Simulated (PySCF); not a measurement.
# doublet [B2O2]− at 6 levels

Wanted: a comparison of 6 runs (UHF/STO-3G, UHF/3-21G, U-r2SCAN/aug-cc-pVDZ, U-wB97M-V/aug-cc-pVDZ, UB3LYP/aug-cc-pVDZ, UM06-L/aug-cc-pVDZ) of doublet [B2O2]−. 

The results are computed with PySCF 2.14.0.

4 further runs of the same task are left out: 4 set aside as unsound or not needed. Runs told in other sessions of the task aren't counted.

## (1) The molecule

[B2O2]−: 4 atoms, total charge -1, spin state doublet. As SMILES of the parent species, `O=BB=O`. Geometry: relaxed at GFN2-xTB. That shape belongs to the parent species and isn't relaxed for this state.

Bond lengths: O1–B2 1.188 Å, B2–B3 1.619 Å, B3–O4 1.188 Å. Angles: O1–B2–B3 179.4°, B2–B3–O4 179.6°.

## (2) The energy at UHF/STO-3G (run 1)

The input, mol.xyz:

```xyz
4
B2O2
O     -0.733460     0.451810     1.802120
B     -0.300580     0.189000     0.727450
B      0.295060    -0.182970    -0.731290
O      0.738970    -0.457840    -1.798280
```

The input, calc.py:

```python
from pyscf import gto, scf

mol = gto.Mole()
mol.atom = 'mol.xyz'
mol.spin = 1
mol.charge = -1
mol.max_memory = 1860
mol.basis = 'sto-3g'
mol.verbose = 3
mol.build()

mf = scf.UHF(mol)
mf.conv_tol = 1e-10
mf.kernel()
if not mf.converged:
    mf = mf.newton().run(mf.mo_coeff, mf.mo_occ)

energy = mf.e_tot
print('E(%s) = %.9f' % ('HF', energy))
```

Command:

```sh
OMP_NUM_THREADS=1 python calc.py
```

The program printed:

```text
converged SCF energy = -196.289371287829  <S^2> = 0.75813637  2S+1 = 2.0081199
E(HF) = -196.289371288
```

Run time: 0.46 s. Hardware: 1 thread of AMD EPYC 9R45 (Zen 5), shared host; peak memory 0.1 GiB.

## (3) The energy at UHF/3-21G (run 2)

The input, run.py:

```python
from pyscf import gto, scf

mol = gto.Mole()
mol.atom = '''
O     -1.386039     0.853797     3.405513
B     -0.568014     0.357158     1.374681
B      0.557583    -0.345763    -1.381938
O      1.396451    -0.865192    -3.398257
'''
mol.basis = '3-21g'
mol.verbose = 3
mol.unit = 'bohr'
mol.max_memory = 1860
mol.charge = -1
mol.spin = 1
mol.build()

myscf = scf.UHF(mol)
myscf.conv_tol = 1e-10
myscf.kernel()
if not myscf.converged:
    myscf = myscf.newton().run(myscf.mo_coeff, myscf.mo_occ)

etot = myscf.e_tot
print('E = %.10f Eh' % etot)
```

Command:

```sh
OMP_NUM_THREADS=1 python run.py
```

The program printed:

```text
converged SCF energy = -198.037261460092  <S^2> = 0.76021522  2S+1 = 2.0101893
E = -198.0372614601 Eh
```

Wall time 0.51 s (1 thread of AMD EPYC 9R45 (Zen 5), shared host); peak memory 0.1 GiB.

Runs 3 to 5 aren't shown in full; the table further down has their settings and results.

## (4) A single-point energy at UM06-L/aug-cc-pVDZ (run 6)

The input, input.py:

```python
from pyscf import gto, dft

molecule = gto.M(
    atom='O -0.733460 0.451810 1.802120; B -0.300580 0.189000 0.727450; B 0.295060 -0.182970 -0.731290; O 0.738970 -0.457840 -1.798280',
    charge=-1,
    spin=1,
    max_memory=1860,
    verbose=4,
    basis='aug-cc-pvdz',
)

mf = dft.UKS(molecule)
mf.xc = 'm06-l'
mf.grids.level = 5
mf.conv_tol = 1e-10
mf.kernel()
if not mf.converged:
    mf = mf.newton().run(mf.mo_coeff, mf.mo_occ)

etot = mf.e_tot
print('Final energy', etot)
```

Command:

```sh
OMP_NUM_THREADS=1 python input.py
```

The program printed:

```text
PySCF version 2.14.0

[INPUT] num. atoms = 4
[INPUT] num. electrons = 27
[INPUT] charge = -1
[INPUT] spin (= nelec alpha-beta = 2S) = 1
[INPUT] symmetry False subgroup None
[INPUT] Mole.unit = angstrom
[INPUT] Symbol           X                Y                Z      unit          X                Y                Z       unit  Magmom
[INPUT]  1 O     -0.733460000000   0.451810000000   1.802120000000 AA   -1.386038523323   0.853797160340   3.405513243601 Bohr   0.0
[INPUT]  2 B     -0.300580000000   0.189000000000   0.727450000000 AA   -0.568013878522   0.357158237543   1.374681269315 Bohr   0.0
[INPUT]  3 B      0.295060000000  -0.182970000000  -0.731290000000 AA    0.557582590314  -0.345763189012  -1.381937817633 Bohr   0.0
[INPUT]  4 O      0.738970000000  -0.457840000000  -1.798280000000 AA    1.396450914270  -0.865192208871  -3.398256695283 Bohr   0.0

nuclear repulsion = 67.3679120943379
number of shells = 32
number of NR pGTOs = 140
number of NR cGTOs = 92
basis = aug-cc-pvdz
ecp = {}

[... 32 lines left out ...]
[... the frontier-level lines of each cycle are left out ...]
[... 128 lines left out ...]
converged SCF energy = -200.236220691708  <S^2> = 0.75132493  2S+1 = 2.0013245
Final energy -200.2362206917084
```

Run time: 41 s. Hardware: 1 thread of AMD EPYC 9R45 (Zen 5), shared host; peak memory 0.51 GiB.

## (5) The series

| run | level | integration grid | nlc grid | energy (Eh) | HOMO energy (eV) | LUMO energy (eV) | ⟨S²⟩ | wall time |
| --- | --- | --- | --- | --- | --- | --- | --- | --- |
| 1 | UHF/STO-3G | – | – | -196.289371 | 6.37 | 15.97 | 0.758 | 0.46 s |
| 2 | UHF/3-21G | – | – | -198.037261 | 0.79 | 8.70 | 0.760 | 0.51 s |
| 3 | U-r2SCAN/aug-cc-pVDZ | 5 | – | -200.162894 | 2.19 | 2.77 | 0.753 | 18 s |
| 4 | U-wB97M-V/aug-cc-pVDZ | 5 | 1 | -200.214590 | 0.07 | 3.41 | 0.752 | 53 s |
| 5 | UB3LYP/aug-cc-pVDZ | 5 | – | -200.278416 | 1.75 | 3.12 | 0.752 | 11 s |
| 6 | UM06-L/aug-cc-pVDZ | 5 | – | -200.236221 | 2.40 | 2.99 | 0.751 | 41 s |

## (6) What came out

```
                                 quantity          value
                      run 6: total energy  -200.23622 Eh
run 6: HOMO energy (highest over α and β)        2.40 eV
 run 6: LUMO energy (lowest over α and β)        2.99 eV
                              run 6: ⟨S²⟩          0.751
```

**Reading.** Totals of different functionals can't be ranked against each other. In all runs the HOMO lies above zero, from self-interaction, a short basis or an electron that isn't bound. In run 1 the basis is minimal, so the values are rough. All runs together took 2.1 min, the longest 53 s.
